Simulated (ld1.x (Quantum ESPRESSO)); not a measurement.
**Pseudopotential generation for Ni: TM, LDA (PW92)**

Do these settings give a usable potential? It is generated, then checked for transferability, scattering, ghosts and hardness.

Method: ld1.x (Quantum ESPRESSO) 7.5, LDA (PW92), scalar-relativistic.

## Step 1: Starting point

The settings as typed:

```json
{"element": "nickel (Ni, Z = 28)", "type": "norm-conserving Troullier–Martins (Kleinman–Bylander form)", "frozen core": "[Ar]", "valence charge": "10", "reference configuration": "3d8 4s2 4p0", "partial waves": "4s (bound): rc 1.70 bohr; 4p (bound, empty): rc 3.10 bohr; 3d (bound): rc 1.20 bohr", "local potential": "the d channel", "core correction": "Bessel-smoothed model core inside 0.60 bohr"}
```

An earlier all-electron run gives the scale for the radii.

All-electron outer shells of the reference configuration (LDA (PW92), scalar-relativistic, ld1.x):

```
shell  level (eV)  outermost node (bohr)  outermost maximum (bohr)
   3s     -110.50                   0.30                      0.64
   3p      -71.26                   0.27                      0.65
   3d       -9.14                      –                      0.63
   4s       -5.86                   0.92                      2.21
   4p       -1.34                   1.00                      3.14
```

## Step 2: Generating the potential

Ni.in

```
 &input
   title='Ni', zed=28., rel=1, dft='PW', iswitch=3,
   config='[Ar] 3d8 4s2 4p0',
   nld=3, rlderiv=3.35, eminld=-3.0, emaxld=5.0, deld=0.02
 /
 &inputp
   pseudotype=2, tm=.true., lloc=2,
   nlcc=.true., new_core_ps=.true., rcore=0.60,
   file_pseudopw='Ni.UPF', file_wfcaegen='ae.wfc', file_wfcncgen='nc.wfc', file_beta='beta', file_chi='chi'
 /
3
4S  1  0   2.00   0.00  1.70  1.70  0.0
4P  2  1   0.00   0.00  3.10  3.10  0.0
3D  3  2   8.00   0.00  1.20  1.20  0.0
 &test
   configts(1)='3d8 4s2 4p0'
 /
```

Started as:

```console
$ ld1.x < Ni.in > Ni.out
```

Output in Ni.out (without the banner and most projector matrices):

```text
     Program LD1 v.7.5
     --------------------------- All-electron run ----------------------------

     Ni
     scalar relativistic calculation

     atomic number is 28.00
     dft =PW   lsd =0 sic =0 latt =0  beta=0.20 tr2=1.0E-14
     Exchange-correlation= PW
                           (   1   4   0   0   0   0   0)
     mesh =1195 r(mesh) =  98.77016 a.u. xmin = -7.00 dx = 0.01250
     1 Ry =  13.60569312 eV, c = 137.03599908

     n l     nl                  e(Ry)          e(Ha)          e(eV)
     1 0     1S 1( 2.00)      -602.3299      -301.1649     -8195.1153
     2 0     2S 1( 2.00)       -72.0161       -36.0081      -979.8293
     2 1     2P 1( 6.00)       -62.0442       -31.0221      -844.1544
     3 0     3S 1( 2.00)        -8.1217        -4.0608      -110.5009
     3 1     3P 1( 6.00)        -5.2375        -2.6187       -71.2598
     3 2     3D 1( 8.00)        -0.6718        -0.3359        -9.1403
     4 0     4S 1( 2.00)        -0.4307        -0.2153        -5.8596
     4 1     4P 1( 0.00)        -0.0983        -0.0492        -1.3374

     final scf error:  6.5E-15 reached in  34 iterations

     Etot =   -3036.119779 Ry,   -1518.059890 Ha,  -41308.514003 eV

     Ekin =    3076.951429 Ry,    1538.475714 Ha,   41864.056897 eV
     Encl =   -7292.255387 Ry,   -3646.127694 Ha,  -99216.188971 eV
     Eh   =    1300.594402 Ry,     650.297201 Ha,   17695.488315 eV
     Exc  =    -121.410223 Ry,     -60.705112 Ha,   -1651.870243 eV

     normalization and overlap integrals

     s(1S/1S) =  1.000000  <r> =   0.0542  <r2> =    0.0039  r(max) =   0.0353
     s(2S/2S) =  1.000000  <r> =   0.2454  <r2> =    0.0711  r(max) =   0.2055
     s(2P/2P) =  1.000000  <r> =   0.2155  <r2> =    0.0570  r(max) =   0.1641
     s(3S/3S) =  1.000000  <r> =   0.7415  <r2> =    0.6357  r(max) =   0.6410
     s(3P/3P) =  1.000000  <r> =   0.7794  <r2> =    0.7184  r(max) =   0.6491
     s(3D/3D) =  1.000000  <r> =   1.0110  <r2> =    1.3883  r(max) =   0.6252
     s(4S/4S) =  1.000000  <r> =   2.7829  <r2> =    9.0566  r(max) =   2.2096
     s(4P/4P) =  1.000000  <r> =   4.2187  <r2> =   21.6092  r(max) =   3.1355

     ------------------------ End of All-electron run ------------------------

     --------------------- Generating NC pseudopotential ---------------------

      Generating local pot.: lloc=2, matching radius rcloc =   1.2000

      Computing core charge for nlcc:

       r > 0.60 : true rho core
      Core charge pseudized with two Bessel functions
      Integrated core pseudo-charge :   8.99

      Wfc   4S  rcut= 1.721  Using Troullier-Martins method

      Wfc   4P  rcut= 3.136  Using Troullier-Martins method

     ------------------- End of pseudopotential generation -------------------

     [... the all-electron block is printed once more ...]


     Computing logarithmic derivative in   3.35874
     Computing logarithmic derivative in   3.35874
     Computing the partial wave expansion
     R is outside the sphere for l=    0 j= 0.00
     R is outside the sphere for l=    1 j= 0.00
       no projector for channel:   2

     ---------------------- Testing the pseudopotential ----------------------

     Ni
     scalar relativistic calculation

     atomic number is 28.00   valence charge is 10.00
     dft =PW   lsd =0 sic =0 latt =0  beta=0.20 tr2=1.0E-14
     mesh =1195 r(mesh) =  98.77016 xmin = -7.00 dx = 0.01250

     n l     nl             e AE (Ry)        e PS (Ry)    De AE-PS (Ry)
     3 2     3D   1( 8.00)       -0.67180       -0.67181        0.00001
     1 0     4S   1( 2.00)       -0.43067       -0.43067       -0.00000
     2 1     4P   1( 0.00)       -0.09830       -0.09830        0.00000

     eps = 1.7E-15  iter = 14

     Etot =   -3036.119779 Ry,   -1518.059890 Ha,  -41308.514003 eV
     Etotps =   -94.362608 Ry,     -47.181304 Ha,   -1283.868683 eV

     Ekin =     119.299421 Ry,      59.649710 Ha,    1623.151310 eV
     Encl =    -252.015909 Ry,    -126.007955 Ha,   -3428.851122 eV
     Ehrt =      72.940956 Ry,      36.470478 Ha,     992.412270 eV
     Ecxc =     -35.649193 Ry,     -17.824597 Ha,    -485.031983 eV
     (Ecc =     -17.046869 Ry,      -8.523435 Ha,    -231.934472 eV)
     Epseu=       1.062117 Ry,       0.531059 Ha,      14.450843 eV

     ---------------------- End of pseudopotential test ----------------------
```

It took 1.7 s on 1 thread of Neoverse-V1, shared host. This counts the later configuration tests of the new file too.

All-electron and pseudo partial waves u(r) = r·R(r), from the program's wave files:

```csv
r (bohr),3d AE,3d PS
0.155,0.2316,0.0736
0.310,0.6587,0.4355
0.465,0.9107,0.8843
0.620,0.9799,1.0723
0.775,0.9446,1.0081
0.930,0.8647,0.8794
1.085,0.7716,0.7721
1.240,0.6796,0.6796
1.395,0.5947,0.5947
1.550,0.5187,0.5187
1.705,0.4519,0.4519
1.860,0.3935,0.3935
2.015,0.3428,0.3428
2.170,0.2988,0.2988
2.325,0.2606,0.2606
2.480,0.2275,0.2275
2.635,0.1987,0.1987
2.790,0.1737,0.1737
2.945,0.1518,0.1518
3.100,0.1328,0.1328
3.255,0.1163,0.1163
3.410,0.1018,0.1018
3.565,0.0892,0.0892
3.720,0.0781,0.0781
3.875,0.0684,0.0684
4.030,0.0600,0.0600
```

## Step 3: Configuration tests

Ni.test.in

```
 &input
   title='Ni', zed=28., rel=1, dft='PW', iswitch=2,
   config='[Ar] 3d8 4s2 4p0'
 /
 &test
   file_pseudo='Ni.UPF', nconf=10,
   configts(1)='3d8 4s2 4p0',
   configts(2)='3d8 4s1 4p0',
   configts(3)='3d8 4s0 4p0',
   configts(4)='3d7 4s0 4p0',
   configts(5)='3d7 4s2 4p0',
   configts(6)='3d7 4s2 4p1',
   configts(7)='3d8 4s1.5 4p0',
   configts(8)='3d8 4s0 4p1',
   configts(9)='3d8 4s2 4p0', lsdts(9)=1,
   configts(10)='3d8 4s1 4p0', lsdts(10)=1
 /
```

Started as:

```console
$ ld1.x < Ni.test.in > Ni.test.out
```

Ni.test.out, the pseudopotential blocks, each with the warnings that came before it:

```text
     ---------------------- Testing the pseudopotential ----------------------

     Ni
     scalar relativistic calculation

     atomic number is 28.00   valence charge is 10.00
     dft =PW   lsd =0 sic =0 latt =0  beta=0.20 tr2=1.0E-14
     mesh =1195 r(mesh) =  98.77016 xmin = -7.00 dx = 0.01250

     n l     nl             e AE (Ry)        e PS (Ry)    De AE-PS (Ry)
     3 2     3D   1( 8.00)       -0.67180       -0.67181        0.00001
     1 0     4S   1( 2.00)       -0.43067       -0.43067       -0.00000
     2 1     4P   1( 0.00)       -0.09830       -0.09830        0.00000

     eps = 1.7E-15  iter = 14

     Etot =   -3036.119779 Ry,   -1518.059890 Ha,  -41308.514003 eV
     Etotps =   -94.362608 Ry,     -47.181304 Ha,   -1283.868683 eV

     Ekin =     119.299421 Ry,      59.649710 Ha,    1623.151310 eV
     Encl =    -252.015909 Ry,    -126.007955 Ha,   -3428.851122 eV
     Ehrt =      72.940956 Ry,      36.470478 Ha,     992.412270 eV
     Ecxc =     -35.649193 Ry,     -17.824597 Ha,    -485.031983 eV
     (Ecc =     -17.046869 Ry,      -8.523435 Ha,    -231.934472 eV)
     Epseu=       1.062117 Ry,       0.531059 Ha,      14.450843 eV

     ---------------------- End of pseudopotential test ----------------------

     ---------------------- Testing the pseudopotential ----------------------

     Ni
     [...]
     n l     nl             e AE (Ry)        e PS (Ry)    De AE-PS (Ry)
     3 2     3D   1( 8.00)       -1.34235       -1.33805       -0.00430
     1 0     4S   1( 1.00)       -0.99266       -0.99366        0.00100
     2 1     4P   1( 0.00)       -0.57281       -0.57392        0.00111

     eps = 5.2E-15  iter = 17

     Etot =   -3035.414623 Ry,   -1517.707312 Ha,  -41298.919866 eV
     Etotps =   -93.657013 Ry,     -46.828507 Ha,   -1274.268583 eV
     dEtot_ae =       0.705156 Ry
     dEtot_ps =       0.705594 Ry,   Delta E=      -0.000438 Ry

     [...]
     ---------------------- End of pseudopotential test ----------------------

     ---------------------- Testing the pseudopotential ----------------------

     Ni
     [...]
     n l     nl             e AE (Ry)        e PS (Ry)    De AE-PS (Ry)
     3 2     3D   1( 8.00)       -2.11016       -2.10242       -0.00774  !
     1 0     4S   1( 0.00)       -1.60490       -1.61026        0.00536  !
     2 1     4P   1( 0.00)       -1.10631       -1.11299        0.00668  !

     eps = 1.2E-15  iter = 13

     Etot =   -3034.117141 Ry,   -1517.058571 Ha,  -41281.266723 eV
     Etotps =   -92.356760 Ry,     -46.178380 Ha,   -1256.577730 eV
     dEtot_ae =       2.002638 Ry
     dEtot_ps =       2.005848 Ry,   Delta E=      -0.003210 Ry

     [...]
     ---------------------- End of pseudopotential test ----------------------

     Warning: n=1, l=0 expected 0 nodes, found 1
     Warning: n=2, l=1 expected 0 nodes, found 1
     ---------------------- Testing the pseudopotential ----------------------

     Ni
     [...]
     n l     nl             e AE (Ry)        e PS (Ry)    De AE-PS (Ry)
     3 2     3D   1( 7.00)       -3.48316       -3.51311        0.02994  !
     1 0     4S   1( 0.00)       -2.46586       -2.61204        0.14619  !
     2 1     4P   1( 0.00)       -1.86613       -1.86613        0.00000

     eps = 2.6E-15  iter = 12

     Etot =   -3031.338647 Ry,   -1515.669324 Ha,  -41243.463385 eV
     Etotps =   -89.570072 Ry,     -44.785036 Ha,   -1218.662910 eV
     dEtot_ae =       4.781132 Ry
     dEtot_ps =       4.792536 Ry,   Delta E=      -0.011404 Ry

     [...]
     ---------------------- End of pseudopotential test ----------------------

     ---------------------- Testing the pseudopotential ----------------------

     Ni
     [...]
     n l     nl             e AE (Ry)        e PS (Ry)    De AE-PS (Ry)
     3 2     3D   1( 7.00)       -1.78662       -1.80916        0.02254  !
     1 0     4S   1( 2.00)       -1.12231       -1.11778       -0.00452
     2 1     4P   1( 0.00)       -0.65917       -0.72386        0.06469  !

     eps = 7.0E-15  iter = 13

     Etot =   -3034.913670 Ry,   -1517.456835 Ha,  -41292.104051 eV
     Etotps =   -93.146237 Ry,     -46.573118 Ha,   -1267.319112 eV
     dEtot_ae =       1.206109 Ry
     dEtot_ps =       1.216371 Ry,   Delta E=      -0.010262 Ry

     [...]
     ---------------------- End of pseudopotential test ----------------------

     ---------------------- Testing the pseudopotential ----------------------

     Ni
     [...]
     n l     nl             e AE (Ry)        e PS (Ry)    De AE-PS (Ry)
     3 2     3D   1( 7.00)       -1.20938       -1.23860        0.02922  !
     1 0     4S   1( 2.00)       -0.60751       -0.60456       -0.00295
     2 1     4P   1( 1.00)       -0.20226       -0.19994       -0.00232

     eps = 6.7E-15  iter = 22

     Etot =   -3035.335900 Ry,   -1517.667950 Ha,  -41297.848776 eV
     Etotps =   -93.564996 Ry,     -46.782498 Ha,   -1273.016628 eV
     dEtot_ae =       0.783880 Ry
     dEtot_ps =       0.797611 Ry,   Delta E=      -0.013732 Ry

     [...]
     ---------------------- End of pseudopotential test ----------------------

     ---------------------- Testing the pseudopotential ----------------------

     Ni
     [...]
     n l     nl             e AE (Ry)        e PS (Ry)    De AE-PS (Ry)
     3 2     3D   1( 8.00)       -0.99270       -0.99064       -0.00206
     1 0     4S   1( 1.50)       -0.70201       -0.70231        0.00030
     2 1     4P   1( 0.00)       -0.32295       -0.32324        0.00029

     eps = 3.0E-15  iter = 17

     Etot =   -3035.837561 Ry,   -1517.918780 Ha,  -41304.674223 eV
     Etotps =   -94.080298 Ry,     -47.040149 Ha,   -1280.027664 eV
     dEtot_ae =       0.282219 Ry
     dEtot_ps =       0.282310 Ry,   Delta E=      -0.000091 Ry

     [...]
     ---------------------- End of pseudopotential test ----------------------

     ---------------------- Testing the pseudopotential ----------------------

     Ni
     [...]
     n l     nl             e AE (Ry)        e PS (Ry)    De AE-PS (Ry)
     3 2     3D   1( 8.00)       -1.45821       -1.45210       -0.00612  !
     1 0     4S   1( 0.00)       -1.06593       -1.06643        0.00049
     2 1     4P   1( 1.00)       -0.63618       -0.63711        0.00093

     eps = 1.0E-14  iter = 17

     Etot =   -3034.990354 Ry,   -1517.495177 Ha,  -41293.147392 eV
     Etotps =   -93.232971 Ry,     -46.616485 Ha,   -1268.499190 eV
     dEtot_ae =       1.129425 Ry
     dEtot_ps =       1.129637 Ry,   Delta E=      -0.000212 Ry

     [...]
     ---------------------- End of pseudopotential test ----------------------

     ---------------------- Testing the pseudopotential ----------------------

     Ni
     [...]
     n l     nl             e AE (Ry)        e PS (Ry)    De AE-PS (Ry)
     3 2     3D   1( 5.00)       -0.73429       -0.73755        0.00327
     1 0     4S   1( 1.00)       -0.44270       -0.44225       -0.00045
     2 1     4P   1( 0.00)       -0.10247       -0.10217       -0.00030
     3 2     3D   2( 3.00)       -0.59575       -0.59061       -0.00514  !
     1 0     4S   2( 1.00)       -0.41766       -0.41833        0.00067
     2 1     4P   2( 0.00)       -0.09433       -0.09471        0.00038

     eps = 2.7E-15  iter = 14

     Etot =   -3036.189067 Ry,   -1518.094534 Ha,  -41309.456715 eV
     Etotps =   -94.436109 Ry,     -47.218055 Ha,   -1284.868722 eV
     dEtot_ae =      -0.069288 Ry
     dEtot_ps =      -0.073502 Ry,   Delta E=       0.004213 Ry

     [...]
     ---------------------- End of pseudopotential test ----------------------

     ---------------------- Testing the pseudopotential ----------------------

     Ni
     [...]
     n l     nl             e AE (Ry)        e PS (Ry)    De AE-PS (Ry)
     3 2     3D   1( 5.00)       -1.40565       -1.40437       -0.00129
     1 0     4S   1( 1.00)       -1.03446       -1.03504        0.00058
     2 1     4P   1( 0.00)       -0.60439       -0.60512        0.00073
     3 2     3D   2( 3.00)       -1.24904       -1.24002       -0.00903  !
     1 0     4S   2( 0.00)       -0.92564       -0.92729        0.00165
     2 1     4P   2( 0.00)       -0.52029       -0.52202        0.00173

     eps = 6.1E-15  iter = 17

     Etot =   -3035.519500 Ry,   -1517.759750 Ha,  -41300.346790 eV
     Etotps =   -93.765493 Ry,     -46.882746 Ha,   -1275.744519 eV
     dEtot_ae =       0.600279 Ry
     dEtot_ps =       0.597115 Ry,   Delta E=       0.003164 Ry

     [...]
     ---------------------- End of pseudopotential test ----------------------
```

Excitation and ionisation energies from 3d8 4s2 4p0, with the error of the potential. Spin-polarised rows fill open shells by Hund's rule and count from the unpolarised reference. A star marks tests that logged a warning.

```csv
valence configuration,charge,ΔE all-electron (eV),error AE − PS (meV)
3d8 4s1 4p0,+1,9.594,-6.0
3d8 4s0 4p0,+2,27.247,-44
3d7 4s0 4p0 *,+3,65.051,-155
3d7 4s2 4p0,+1,16.410,-140
3d7 4s2 4p1,0,10.665,-187
3d8 4s1.5 4p0,+0.5,3.840,-1.2
3d8 4s0 4p1,+1,15.367,-2.9
3d8 4s2 4p0 (spin-polarised),0,-0.943,+57
3d8 4s1 4p0 (spin-polarised),+1,8.167,+43
```

## Step 4: Logarithmic derivatives

Taken from the files of the generation run. The phase is arctan(r·u′/u) with u = r·R, unwrapped, with energies in Ry. A pole is an energy at which the radial function vanishes at the test radius. The pseudo phase is shifted by a multiple of π to meet the all-electron one at the reference energy. Levels narrower than the energy grid can be missing from the poles. The last column is the largest difference on the grid between −1 and +1 Ry.

```tsv
channel	radius (bohr)	reference (Ry)	poles AE	poles PS	window around the reference with phases within 0.05 rad (Ry)	largest difference near zero (rad)
s	3.36	-0.43	0.10, 4.36	0.10, 2.94	below 1.2	0.016
p	3.36	-0.10	0.84	0.82, 4.43	below 1.9	0.005
d	3.36	-0.67	-0.65, 2.18	-0.65, 2.22	below 3.5	0.030
```

Phases (rad) along the scan:

```csv
E (Ry),d AE,d PS,s AE,s PS
-3.00,1.403,1.403,1.381,1.381
-2.52,1.389,1.389,1.358,1.358
-2.04,1.369,1.369,1.324,1.324
-1.56,1.342,1.342,1.264,1.263
-1.08,1.293,1.293,1.113,1.112
-0.60,-1.744,-1.744,0.046,0.045
-0.12,-1.954,-1.954,-1.447,-1.448
0.36,-2.243,-2.238,-1.657,-1.661
0.84,-3.487,-3.458,-1.785,-1.800
1.32,-4.406,-4.394,-1.980,-2.066
1.80,-4.626,-4.618,-2.670,-3.497
2.28,-4.731,-4.723,-4.102,-4.454
2.76,-4.814,-4.802,-4.466,-4.659
3.24,-4.921,-4.897,-4.590,-4.806
3.72,-5.179,-5.088,-4.655,-5.310
4.20,-6.592,-6.001,-4.700,-7.522
4.68,-7.517,-7.396,-4.736,-7.731
```

## Step 5: Cutoff and ghost test in a Bessel basis

This step uses the generator's waves and projectors in a separate script. Basis: spherical Bessel functions vanishing at 20 bohr, q² up to the cutoff; potential fixed at the reference.

All-electron valence levels (Ry): 4s -0.4307, 4p -0.0983, 3d -0.6718. The lowest levels of each channel (Ry) by cutoff; the last column sums, over occupied levels, occupation times the distance from the level at 400 Ry. A positive value at high cutoff is not a bound level.

| cutoff (Ry) | s #1 | s #2 | p #1 | p #2 | d #1 | f #1 | Σ f·Δε (mRy) |
| --- | --- | --- | --- | --- | --- | --- | --- |
| 8 | -0.9725 | -0.4090 | -0.0981 | 0.0497 | 0.0643 | 0.1143 | 5932.5 |
| 15 | -7.5256 | -0.4226 | -0.0983 | 0.0497 | 0.0641 | 0.1143 | 5903.2 |
| 25 | -14.9132 | -0.4296 | -1.2858 | -0.0983 | 0.0637 | 0.1143 | 5886.6 |
| 40 | -19.8555 | -0.4303 | -4.9886 | -0.0983 | 0.0626 | 0.1143 | 5876.1 |
| 55 | -21.5645 | -0.4306 | -7.3582 | -0.0983 | 0.0479 | 0.1143 | 5757.6 |
| 90 | -22.7244 | -0.4307 | -9.3277 | -0.0983 | -0.4813 | 0.1143 | 1523.9 |
| 120 | -22.8047 | -0.4307 | -9.6279 | -0.0983 | -0.6435 | 0.1143 | 226.3 |
| 160 | -22.8065 | -0.4307 | -9.6538 | -0.0983 | -0.6710 | 0.1143 | 6.2 |
| 180 | -22.8078 | -0.4307 | -9.6538 | -0.0983 | -0.6715 | 0.1143 | 2.2 |
| 260 | -22.8101 | -0.4307 | -9.6557 | -0.0983 | -0.6717 | 0.1143 | 1.1 |
| 300 | -22.8102 | -0.4307 | -9.6559 | -0.0983 | -0.6718 | 0.1143 | 0.4 |
| 400 | -22.8103 | -0.4307 | -9.6560 | -0.0983 | -0.6718 | 0.1143 | 0.0 |

The sum stays within 10 mRy from 160 Ry and within 1 mRy from 300 Ry. The sum leaves out empty levels, which can need more. Ghost test: ghost states, bound below the all-electron valence or empty levels of the same l: s at -310.3 eV, p at -131.4 eV.

## Step 6: Outcome

```
                                                quantity                             value
               cutoffs for 10 and 1 mRy, occupied levels                 160 Ry and 300 Ry
                                            bound ghosts  s at -310.35 eV, p at -131.38 eV
         largest test error (AE − PS), unpolarised tests         -187 meV, for 3d7 4s2 4p1
largest phase difference near zero energy, channels read                         0.030 rad
```

In words: A bound ghost (s, p) makes it unfit for use: electrons can fall into a state that the atom doesn't have. The worst unpolarised test, 3d7 4s2 4p1, is off by 187 meV on 10.7 eV; by total energies transferability rates as poor. The potential is very hard: the looser tolerance needs 160 Ry. The slowest occupied level is 3d: taken alone it needs 160 Ry to come within 1 mRy, against 30 Ry for 4s. Near zero energy the phases of the channels with partial waves agree within 0.030 rad.
